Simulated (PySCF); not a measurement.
# Solver options tried on STi2 (quintet)

Do solver options change the result for STi2 (quintet), or only the number of cycles?

Method: method and basis as typed in the scripts; program: PySCF 2.14.0.

4 further runs of the same task are left out: 4 that didn't finish.

### 1 Where the work starts

STi2 (quintet): 3 atoms, charge 0, spin multiplicity 5.

Bond lengths: S1–Ti2 2.280 Å, S1–Ti3 2.280 Å, Ti2–Ti3 2.366 Å. Angles: Ti2–S1–Ti3 62.5°, S1–Ti2–Ti3 58.7°, S1–Ti3–Ti2 58.7°.

### 2 The base run

File input.py:

```python
from pyscf import gto, scf

mol = gto.M(
    atom='S 0 0 -1.4617; Ti 1.183 0 0.4873; Ti -1.183 0 0.4873',
    basis='lanl2dz',
    ecp={'S': 'lanl2dz', 'Ti': 'lanl2dz'},
    charge=0,
    spin=4,
    symmetry=True,
    verbose=4,
)
mf = scf.UHF(mol)
mf.level_shift = 0.3
mf = mf.newton()
mf.kernel()
mf.dip_moment()
print('orbital energies (hartree):', [e[max(0, n-3):n+3].round(4) for e, n in zip(mf.mo_energy, mol.nelec)])
```

Run with:

```console
$ python input.py
```

The log of this run is left out.

In short: E(SCF) = -124.867309 Eh, 8 macro-iterations, ⟨S²⟩ = 6.852, μ = 5.20 D.

⟨S²⟩ = 6.85 against 6.00 for a pure state: the determinant is spin-contaminated. No search for the lowest state was made; open d or f shells can end in a higher solution. The quintet is typed in the script; nothing here shows that it is the ground state.

### 3 DIIS space 12

Edit 1 changes DIIS space: default → 12.

Edit input.py of step 2 so:

```diff
@@ -13,2 +13,3 @@
 mf.level_shift = 0.3
+mf.diis_space = 12
 mf = mf.newton()
```

Run with:

```console
$ python input.py
```

The log of the run:

```text
[lines on the frontier levels of each cycle are left out]
PySCF version 2.14.0

[INPUT] verbose = 4
[INPUT] num. atoms = 3
[INPUT] num. electrons = 30
[INPUT] charge = 0
[INPUT] spin (= nelec alpha-beta = 2S) = 4
[INPUT] symmetry True subgroup None
[INPUT] Mole.unit = angstrom
[INPUT] Symbol           X                Y                Z      unit          X                Y                Z       unit  Magmom
[INPUT]  1 S      0.000000000000   0.000000000000  -1.461700000000 AA    0.000000000000   0.000000000000  -2.762212676277 Bohr   0.0
[INPUT]  2 Ti     1.183000000000   0.000000000000   0.487300000000 AA    2.235546005360   0.000000000000   0.920863540501 Bohr   0.0
[INPUT]  3 Ti    -1.183000000000   0.000000000000   0.487300000000 AA   -2.235546005360   0.000000000000   0.920863540501 Bohr   0.0

nuclear repulsion = 65.629612189711
point group symmetry = C2v
symmetry origin: [ 4.44089210e-17  0.00000000e+00 -6.12901173e-02]
symmetry axis x: [-0.  1. -0.]
symmetry axis y: [1. 0. 0.]
symmetry axis z: [ 0.  0. -1.]
num. orbitals of irrep A1 = 19
num. orbitals of irrep A2 = 7
num. orbitals of irrep B1 = 9
num. orbitals of irrep B2 = 17
number of shells = 18
number of NR pGTOs = 102
number of NR cGTOs = 52
basis = lanl2dz
ecp = {'S': 'lanl2dz', 'Ti': 'lanl2dz'}
Freeze 0 electrons in irreps []
    30 free electrons in irreps A1 A2 B1 B2

******** <class 'pyscf.soscf.newton_ah.SecondOrderSymAdaptedUHF'> ********
method = SecondOrderSymAdaptedUHF
initial guess = minao
damping factor = 0
level_shift factor = 0.3
DIIS = <class 'pyscf.scf.diis.CDIIS'>
diis_start_cycle = 1
diis_space = 12
diis_damp = 0
SCF conv_tol = 1e-09
SCF conv_tol_grad = None
SCF max_cycles = 50
direct_scf = True
direct_scf_tol = 1e-13
number electrons alpha = 17  beta = 13
******** <class 'pyscf.scf.uhf_symm.SymAdaptedUHF'> Newton solver flags ********
SCF tol = 1e-09
conv_tol_grad = None
max. SCF cycles = 50
direct_scf = True
direct_scf_tol = 1e-13
max_cycle_inner = 12
max_stepsize = 0.05
ah_start_tol = 1e+09
ah_level_shift = 0
ah_conv_tol = 1e-12
ah_lindep = 1e-14
ah_start_cycle = 1
ah_max_cycle = 40
ah_grad_trust_region = 2.5
kf_interval = 4
kf_trust_region = 5
canonicalization = True
Set conv_tol_grad to 3.16228e-05

Initial guess E= -122.138221020997  |g|= 0.923844
macro= 0  E= -123.380486834299  delta_E= -1.24227  |g|= 0.807975  3 KF 15 JK
macro= 1  E= -124.371818716538  delta_E= -0.991332  |g|= 0.502598  3 KF 16 JK
macro= 2  E= -124.676635519869  delta_E= -0.304817  |g|= 0.237344  3 KF 17 JK
macro= 3  E= -124.841856392178  delta_E= -0.165221  |g|= 0.0967248  4 KF 20 JK
macro= 4  E= -124.861966012166  delta_E= -0.0201096  |g|= 0.0182844  4 KF 20 JK
macro= 5  E= -124.867303797253  delta_E= -0.00533779  |g|= 0.00211172  4 KF 18 JK
macro= 6  E= -124.867308592544  delta_E= -4.79529e-06  |g|= 0.000110667  2 KF 17 JK
macro= 7  E= -124.867308592544  delta_E= 2.84217e-13  |g|= 1.1096e-05  1 KF 2 JK
Canonicalize SCF orbitals
macro X = 8  E=-124.867308592544  |g|= 1.1096e-05  total 25 KF 134 JK
converged SCF energy = -124.867308592544  <S^2> = 6.8521431  2S+1 = 5.3299693
Dipole moment(X, Y, Z, Debye):  0.00000,  0.00000,  5.19830
orbital energies (hartree): [array([-0.3214, -0.2913, -0.232 ,  0.0004,  0.0015,  0.029 ]), array([-0.36  , -0.3389, -0.2293, -0.0079,  0.0262,  0.0263])]
```

It took 3.2 s on 1 thread, shared host.

Result: E(SCF) = -124.867309 Eh (no change), 8 macro-iterations, ⟨S²⟩ = 6.852, μ = 5.20 D.

### 4 Initial guess chk

Edit 2 changes initial guess: minao → chk.

Edit input.py of step 2 so:

```diff
@@ -12,2 +12,3 @@
 mf = scf.UHF(mol)
+mf.init_guess = 'chk'
 mf.level_shift = 0.3
```

Run with:

```console
$ python input.py
```

The log of the run:

```text
[... 34 set-up lines left out, the same as in an earlier log ...]
initial guess = chk
[... 4 set-up lines left out, the same as in an earlier log ...]
diis_space = 8
[... 51 set-up lines left out, the same as in an earlier log ...]
macro= 0  E= -123.380486834299  delta_E= -1.24227  |g|= 0.807975  3 KF 15 JK
macro= 1  E= -124.371818716538  delta_E= -0.991332  |g|= 0.502598  3 KF 16 JK
macro= 2  E= -124.676635519869  delta_E= -0.304817  |g|= 0.237344  3 KF 17 JK
macro= 3  E= -124.841856392178  delta_E= -0.165221  |g|= 0.0967248  4 KF 20 JK
macro= 4  E= -124.861966012166  delta_E= -0.0201096  |g|= 0.0182844  4 KF 20 JK
macro= 5  E= -124.867303797253  delta_E= -0.00533779  |g|= 0.00211172  4 KF 18 JK
macro= 6  E= -124.867308592544  delta_E= -4.79529e-06  |g|= 0.000110667  2 KF 17 JK
macro= 7  E= -124.867308592544  delta_E= 2.84217e-13  |g|= 1.1096e-05  1 KF 2 JK
Canonicalize SCF orbitals
macro X = 8  E=-124.867308592544  |g|= 1.1096e-05  total 25 KF 134 JK
converged SCF energy = -124.867308592544  <S^2> = 6.8521431  2S+1 = 5.3299693
Dipole moment(X, Y, Z, Debye):  0.00000,  0.00000,  5.19830
orbital energies (hartree): [array([-0.3214, -0.2913, -0.232 ,  0.0004,  0.0015,  0.029 ]), array([-0.36  , -0.3389, -0.2293, -0.0079,  0.0262,  0.0263])]
```

Wall time 3.2 s (1 thread, shared host).

Outcome: E(SCF) = -124.867309 Eh (no change), 8 macro-iterations, ⟨S²⟩ = 6.852, μ = 5.20 D.

### 5 Convergence threshold 1e-11 hartree

Edit 3 changes convergence threshold: default → 1e-11 hartree.

Edit input.py of step 2 so:

```diff
@@ -12,2 +12,3 @@
 mf = scf.UHF(mol)
+mf.conv_tol = 1e-11
 mf.level_shift = 0.3
```

Run with:

```console
$ python input.py
```

The log of the run:

```text
[... 41 set-up lines left out, the same as in an earlier log ...]
SCF conv_tol = 1e-11
[... 6 set-up lines left out, the same as in an earlier log ...]
SCF tol = 1e-11
[... 16 set-up lines left out, the same as in an earlier log ...]
Set conv_tol_grad to 3.16228e-06
[... 24 set-up lines left out, the same as in an earlier log ...]
macro= 0  E= -123.380486834299  delta_E= -1.24227  |g|= 0.807975  3 KF 15 JK
macro= 1  E= -124.371818716538  delta_E= -0.991332  |g|= 0.502598  3 KF 16 JK
macro= 2  E= -124.676635519869  delta_E= -0.304817  |g|= 0.237344  3 KF 17 JK
macro= 3  E= -124.841856392178  delta_E= -0.165221  |g|= 0.0967248  4 KF 20 JK
macro= 4  E= -124.861966012166  delta_E= -0.0201096  |g|= 0.0182844  4 KF 20 JK
macro= 5  E= -124.867303797253  delta_E= -0.00533779  |g|= 0.00211172  4 KF 18 JK
macro= 6  E= -124.86730859292  delta_E= -4.79567e-06  |g|= 1.1096e-05  3 KF 22 JK
macro= 7  E= -124.86730859292  delta_E= -5.68434e-14  |g|= 7.7605e-07  1 KF 2 JK
Canonicalize SCF orbitals
macro X = 8  E=-124.86730859292  |g|= 7.7605e-07  total 26 KF 139 JK
converged SCF energy = -124.86730859292  <S^2> = 6.8521472  2S+1 = 5.3299708
Dipole moment(X, Y, Z, Debye):  0.00000, -0.00000,  5.19850
orbital energies (hartree): [array([-0.3214, -0.2913, -0.232 ,  0.0004,  0.0015,  0.029 ]), array([-0.36  , -0.3389, -0.2293, -0.0079,  0.0262,  0.0263])]
```

Wall time 3.3 s (1 thread, shared host).

Result: E(SCF) = -124.867309 Eh (no change), 8 macro-iterations, ⟨S²⟩ = 6.852, μ = 5.20 D.

### 6 Side by side

| run | E(SCF) (hartree) | from base (eV) | cycles | gap, α spin (eV) | SCF dipole (D) |
| --- | --- | --- | --- | --- | --- |
| base | -124.867309 | 0 | 8 macro | 6.32 | 5.20 |
| DIIS space 12 | -124.867309 | 0.0000 | 8 macro | 6.32 | 5.20 |
| initial guess chk | -124.867309 | 0.0000 | 8 macro | 6.32 | 5.20 |
| convergence threshold 1e-11 hartree | -124.867309 | 0.0000 | 8 macro | 6.32 | 5.20 |

Wall time on 1 thread, shared host, start-up included: base 3.1 s; DIIS space 12 3.2 s; initial guess chk 3.2 s; convergence threshold 1e-11 hartree 3.3 s.

Distance from each run's final energy (log10 hartree) by cycle:

| run | cycle 1 | cycle 2 | cycle 3 | cycle 5 | cycle 8 | cycle 12 |
| --- | --- | --- | --- | --- | --- | --- |
| base | 0.2 | -0.3 | -0.7 | -2.3 | < -11 | done |
| DIIS space 12 | 0.2 | -0.3 | -0.7 | -2.3 | < -11 | done |
| initial guess chk | 0.2 | -0.3 | -0.7 | -2.3 | < -11 | done |
| convergence threshold 1e-11 hartree | 0.2 | -0.3 | -0.7 | -2.3 | < -11 | done |

No change of the SCF energy comes from DIIS space 12 or initial guess chk or convergence threshold 1e-11 hartree. PySCF falls back to minao for a guess that it doesn't know or can't read, so that run repeats the base. The cycles with DIIS space 12 repeat those of the base digit for digit, so the setting never acted.
